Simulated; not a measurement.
# CH5ClSn: molecular dynamics

The plan is to follow the molecule's vibrations and see whether its bonds hold. The start is relaxed first. Runs: 150 steps of 0.25 fs under a Langevin thermostat, set from 500 K to 10 K by a schedule; 150 steps of 0.5 fs under a Langevin thermostat at 3000 K. SMILES of the start: [CH3][SnH2][Cl].

All numbers below are computed with an electronic-structure code (RKS BHLYP-D4/def2-SVP).

**1. The structure to begin with**

Bond lengths: Sn1–C2 2.150 Å, C2–H3 1.110 Å, C2–H4 1.110 Å, C2–H5 1.110 Å, Sn1–H6 1.740 Å, Sn1–H7 1.739 Å, Sn1–Cl8 2.408 Å. Angles: Sn1–C2–H3 109.5°, Sn1–C2–H4 109.5°, Sn1–C2–H5 109.5°, H3–C2–H4 109.4°, H3–C2–H5 109.4°, H4–C2–H5 109.4°, C2–Sn1–H6 109.4°, C2–Sn1–H7 109.5°, C2–Sn1–Cl8 109.5°, H6–Sn1–H7 109.5°, H6–Sn1–Cl8 109.5°, H7–Sn1–Cl8 109.5°.

Coordinates:

```xyz
8

Sn    0.0000    0.0000    0.0000
C     0.0000    0.0000    2.1500
H    -0.9996   -0.3092    2.5205
H     0.7676   -0.7111    2.5205
H     0.2320    1.0203    2.5205
H     1.6408    0.0000   -0.5794
H    -0.8195    1.4198   -0.5794
Cl   -1.1351   -1.9666   -0.8025
```

**2. Preparing the start**

Input file input.yaml:

```yaml
crystal:
  periodic: [false, false, false]
  atoms:
    - { symbol: Sn, position_ang: [0.0, 0.0, 0.0] }
    - { symbol: C, position_ang: [0.0, 0.0, 2.15] }
    - { symbol: H, position_ang: [-0.9996, -0.3092, 2.5205] }
    - { symbol: H, position_ang: [0.7676, -0.7111, 2.5205] }
    - { symbol: H, position_ang: [0.232, 1.0203, 2.5205] }
    - { symbol: H, position_ang: [1.6408, 0.0, -0.5794] }
    - { symbol: H, position_ang: [-0.8195, 1.4198, -0.5794] }
    - { symbol: Cl, position_ang: [-1.1351, -1.9666, -0.8025] }
basis:
  gaussian: { orbitals: def2-SVP }
hamiltonian:
  xc: { name: BHLYP }
  dispersion: d4
relax:
  f_tol: 0.02
  max_steps: 40
```

Command:

```console
$ dft run input.yaml --threads 1 --pin off --max-ram 2048MiB --backend cpu --events-out ev --progress --plain --runs-dir out
```

The log of the run, cut to the lines that bear on the results:

```text
Warning: RAYON_NUM_THREADS=1 ignored (pool sized by the plan → 1); use --threads N
[...]
Functional definition: BHLYP
[...]
975 factors; integrals over basis functions are off by at most 3.4e-4 eV
[...]
mean field -19465.84846967 eV, -715.3567368345 hartree, gradient 7.1e-5 eV, S^2 0.000000; 0 other end points of the search recorded, 0 dependent functions left out
[...]
reference -19465.84864409 eV, -715.3567432443 hartree; 25, 25 occupied and 58, 58 virtual orbitals, 975 factors
relax step   1: F+E_penalty+E_count = -19466.06078051 eV  Δ(F+E_penalty+E_count) = +0.000e0 eV  max|allowed force component| = 6.021e-1 eV/Å  Δτ_max = 0.0000 Å  (24 SCF iters, accepted)
[...]
relax step   4: F+E_penalty+E_count = -19466.15010676 eV  Δ(F+E_penalty+E_count) = -2.110e-3 eV  max|allowed force component| = 2.439e-2 eV/Å  Δτ_max = 0.0222 Å  (24 SCF iters, accepted)
[...]
relax step   7: F+E_penalty+E_count = -19466.15111263 eV  Δ(F+E_penalty+E_count) = -3.206e-4 eV  max|allowed force component| = 6.195e-2 eV/Å  Δτ_max = 0.0610 Å  (29 SCF iters, accepted)
[...]
relax step  10: F+E_penalty+E_count = -19466.15186166 eV  Δ(F+E_penalty+E_count) = -7.444e-5 eV  max|allowed force component| = 5.229e-2 eV/Å  Δτ_max = 0.0493 Å  (28 SCF iters, accepted)
[...]
relax step  11: F+E_penalty+E_count = -19466.15187897 eV  Δ(F+E_penalty+E_count) = -1.731e-5 eV  max|allowed force component| = 5.433e-2 eV/Å  Δτ_max = 0.0224 Å  (30 SCF iters, accepted)
[...]
relax step  12: F+E_penalty+E_count = -19466.15212931 eV  Δ(F+E_penalty+E_count) = -2.503e-4 eV  max|allowed force component| = 8.080e-3 eV/Å  Δτ_max = 0.0083 Å  (22 SCF iters, accepted)
975 factors; integrals over basis functions are off by at most 3.1e-4 eV
[...]
mean field -19465.93633473 eV, -715.3599658157 hartree, gradient 2.6e-5 eV, S^2 0.000000; 1 other end points of the search recorded, 0 dependent functions left out
[...]
reference -19465.93650868 eV, -715.3599722084 hartree; 25, 25 occupied and 58, 58 virtual orbitals, 975 factors
Total energy: -19466.15230326 eV, -715.3679025129 hartree
Atom 0 at     0.025218     0.066974     0.016531 Å, force     0.005813    -0.008080     0.000565 eV/Å
Atom 1 at    -0.005287    -0.004431     2.153193 Å, force    -0.003629     0.007232    -0.005653 eV/Å
Atom 2 at    -1.034840    -0.108803     2.498471 Å, force    -0.000299     0.000426     0.004860 eV/Å
Atom 3 at     0.577381    -0.858926     2.500462 Å, force    -0.000803     0.000652    -0.005813 eV/Å
Atom 4 at     0.421200     0.913313     2.563614 Å, force    -0.000465    -0.000925     0.006636 eV/Å
Atom 5 at     1.600512     0.075198    -0.632029 Å, force     0.001268     0.000697    -0.002470 eV/Å
Atom 6 at    -0.931739     1.319343    -0.630103 Å, force    -0.001235     0.000365     0.002633 eV/Å
Atom 7 at    -0.966245    -1.949468    -0.719939 Å, force    -0.000649    -0.000366    -0.000758 eV/Å
Dipole moment:     0.232886     0.474957     0.349395 e Å
```

Wall time 27 s (1 thread of Intel Xeon 6975P-C (Granite Rapids), shared host); peak memory 0.19 GiB.

Relaxation path:

| step | energy from step 1 (eV) | largest force component (eV/Å) |
| --- | --- | --- |
| 1 | 0.0000 | 0.6021 |
| 2 | -0.0240 | 0.5346 |
| 3 | -0.0872 | 0.1448 |
| 4 | -0.0893 | 0.0244 |
| 5 | -0.0896 | 0.0101 |
| 6 | -0.0900 | 0.0165 |
| 7 | -0.0903 | 0.0619 |
| 8 | -0.0907 | 0.0308 |
| 9 | -0.0910 | 0.0059 |
| 10 | -0.0911 | 0.0523 |
| 11 | -0.0911 | 0.0543 |
| 12 | -0.0913 | 0.0081 |

Step 1 is the start.

After: Bond lengths: Sn1–C2 2.138 Å, C2–H3 1.091 Å, C2–H4 1.091 Å, C2–H5 1.092 Å, Sn1–H6 1.704 Å, Sn1–H7 1.704 Å, Sn1–Cl8 2.365 Å. Angles: Sn1–C2–H3 109.4°, Sn1–C2–H4 109.7°, Sn1–C2–H5 110.0°, H3–C2–H4 109.2°, H3–C2–H5 109.3°, H4–C2–H5 109.3°, C2–Sn1–H6 113.2°, C2–Sn1–H7 113.3°, C2–Sn1–Cl8 106.1°, H6–Sn1–H7 111.8°, H6–Sn1–Cl8 105.9°, H7–Sn1–Cl8 105.9°.

**3. Run 1**

150 steps of 0.25 fs under a Langevin thermostat, set from 500 K to 10 K by a schedule, from the relaxed start.

Input file input.yaml:

```yaml
crystal:
  periodic: [false, false, false]
  atoms:
    - { symbol: Sn, position_ang: [0.025218, 0.066974, 0.016531] }
    - { symbol: C, position_ang: [-0.005287, -0.004431, 2.153193] }
    - { symbol: H, position_ang: [-1.03484, -0.108803, 2.498471] }
    - { symbol: H, position_ang: [0.577381, -0.858926, 2.500462] }
    - { symbol: H, position_ang: [0.4212, 0.913313, 2.563614] }
    - { symbol: H, position_ang: [1.600512, 0.075198, -0.632029] }
    - { symbol: H, position_ang: [-0.931739, 1.319343, -0.630103] }
    - { symbol: Cl, position_ang: [-0.966245, -1.949468, -0.719939] }
basis:
  gaussian: { orbitals: def2-SVP }
hamiltonian:
  xc: { name: BHLYP }
  dispersion: d4
md:
  timestep: 0.25
  n_steps: 150
  ensemble: nvt_langevin
  temperature: 500.0
  initial_velocities: maxwell_boltzmann
  seed: 620183
  friction: 0.02
  temperature_schedule:
    - { n_steps: 37, end_temperature: 500.0 }
    - { n_steps: 113, end_temperature: 10.0 }
```

Command:

```console
$ dft run input.yaml --threads 1 --pin off --max-ram 2048MiB --backend cpu --events-out ev --progress --plain --runs-dir out
```

The log of the run, cut to the lines that bear on the results:

```text
Warning: RAYON_NUM_THREADS=1 ignored (pool sized by the plan → 1); use --threads N
[...]
Functional definition: BHLYP
[...]
973 factors; integrals over basis functions are off by at most 3.6e-4 eV
[...]
mean field -19465.93633102 eV, -715.3599656793 hartree, gradient 6.9e-5 eV, S^2 0.000000; 0 other end points of the search recorded, 0 dependent functions left out
[...]
reference -19465.93650489 eV, -715.3599720690 hartree; 25, 25 occupied and 58, 58 virtual orbitals, 973 factors
md step     0: t =     0.00 fs  T =   437.5 K (target 500.0 K)  F+E_penalty+E_count = -19466.15212559 eV  E_kin = 0.452410 eV  (23 SCF iters)
[...]
md step    18: t =     4.50 fs  T =   285.4 K (target 500.0 K)  F+E_penalty+E_count = -19465.92382190 eV  E_kin = 0.295177 eV  (23 SCF iters)
[...]
md step    36: t =     9.00 fs  T =   389.4 K (target 500.0 K)  F+E_penalty+E_count = -19465.92833228 eV  E_kin = 0.402675 eV  (24 SCF iters)
[...]
md step    54: t =    13.50 fs  T =   263.1 K (target 428.5 K)  F+E_penalty+E_count = -19465.85293397 eV  E_kin = 0.272036 eV  (22 SCF iters)
[...]
md step    72: t =    18.00 fs  T =   391.8 K (target 350.4 K)  F+E_penalty+E_count = -19465.87563883 eV  E_kin = 0.405104 eV  (24 SCF iters)
md step    73: t =    18.25 fs  T =   356.6 K (target 346.1 K)  F+E_penalty+E_count = -19465.86998468 eV  E_kin = 0.368713 eV  (24 SCF iters)
md step    74: t =    18.50 fs  T =   330.4 K (target 341.7 K)  F+E_penalty+E_count = -19465.86621569 eV  E_kin = 0.341679 eV  (23 SCF iters)
```

**4. More of the same log: dynamics from the start**

Output, continued, cut to the lines that bear on the results:

```text
md step    75: t =    18.75 fs  T =   324.6 K (target 337.4 K)  F+E_penalty+E_count = -19465.86350492 eV  E_kin = 0.335627 eV  (24 SCF iters)
[...]
md step    94: t =    23.50 fs  T =   334.3 K (target 255.0 K)  F+E_penalty+E_count = -19465.87167792 eV  E_kin = 0.345694 eV  (23 SCF iters)
[...]
md step   113: t =    28.25 fs  T =   364.0 K (target 172.6 K)  F+E_penalty+E_count = -19465.91144489 eV  E_kin = 0.376451 eV  (24 SCF iters)
[...]
md step   132: t =    33.00 fs  T =   424.1 K (target 90.2 K)  F+E_penalty+E_count = -19466.03229176 eV  E_kin = 0.438517 eV  (23 SCF iters)
[...]
md step   149: t =    37.25 fs  T =   298.7 K (target 16.5 K)  F+E_penalty+E_count = -19465.92011943 eV  E_kin = 0.308849 eV  (23 SCF iters)
[...]
md step   150: t =    37.50 fs  T =   290.1 K (target 12.2 K)  F+E_penalty+E_count = -19465.91454118 eV  E_kin = 0.299937 eV  (25 SCF iters)
Total energy: -19465.91471757 eV, -715.3591714000 hartree
Atom 0 at    -0.062114     0.010107     0.043488 Å, force     0.546889     0.188009    -0.485166 eV/Å
Atom 1 at    -0.176329     0.176546     2.231667 Å, force     0.030164    -1.006456    -0.799281 eV/Å
Atom 2 at    -1.221504     0.038837     2.567414 Å, force     0.598358     0.078108    -0.162809 eV/Å
Atom 3 at     0.520925    -0.518871     2.725737 Å, force    -0.400687     0.201970    -0.132545 eV/Å
Atom 4 at     0.164636     1.183829     2.373079 Å, force     0.053680     0.697373     0.440044 eV/Å
Atom 5 at     1.581945     0.100186    -0.761470 Å, force    -1.262403     0.055874     0.821140 eV/Å
Atom 6 at    -1.181274     1.192397    -0.595717 Å, force     0.427291    -0.341301     0.113772 eV/Å
Atom 7 at    -0.848951    -2.076194    -0.781869 Å, force     0.006709     0.126423     0.204847 eV/Å
Dipole moment:     0.187993     0.490473     0.424497 e Å
```

Run time: 5.2 min. Hardware: 1 thread of Intel Xeon 6975P-C (Granite Rapids), shared host; peak memory 0.18 GiB.

**5. Frames and traces**

The trajectory, every 6 steps (energies from step 0):

| time (fs) | T (K) | potential energy change (meV/atom) |
| --- | --- | --- |
| 0.0 | 438 | 0.0 |
| 1.5 | 364 | 9.3 |
| 3.0 | 335 | 22.3 |
| 4.5 | 285 | 28.5 |
| 6.0 | 275 | 30.4 |
| 7.5 | 282 | 31.2 |
| 9.0 | 389 | 28.0 |
| 10.5 | 374 | 27.0 |
| 12.0 | 303 | 32.3 |
| 13.5 | 263 | 37.4 |
| 15.0 | 392 | 30.4 |
| 16.5 | 450 | 27.5 |
| 18.0 | 392 | 34.6 |
| 19.5 | 319 | 36.3 |
| 21.0 | 370 | 33.8 |
| 22.5 | 349 | 35.5 |
| 24.0 | 377 | 33.3 |
| 25.5 | 410 | 24.3 |
| 27.0 | 411 | 22.9 |
| 28.5 | 348 | 31.4 |
| 30.0 | 340 | 29.5 |
| 31.5 | 450 | 16.8 |
| 33.0 | 424 | 15.0 |
| 34.5 | 340 | 24.2 |
| 36.0 | 318 | 27.0 |
| 37.5 | 290 | 29.7 |

time (fs), T (K) and a bar:
```
      0.0        438 ##########################
      1.8        401 #####################
      3.2        326 ##########
      5.0        277 ###
      6.5        265 #
      8.2        317 #########
      9.8        441 ###########################
     11.5        334 ###########
     13.0        257 
     14.8        377 #################
     16.2        465 ##############################
     18.0        392 ###################
     19.5        319 #########
     21.2        385 ##################
     22.8        344 #############
     24.5        387 ###################
     26.0        434 ##########################
     27.8        371 ################
     29.2        322 #########
     31.0        418 #######################
     32.5        461 #############################
     34.2        352 ##############
     35.8        317 #########
     37.5        290 #####
```

(Part 1 of 2 ends here.)
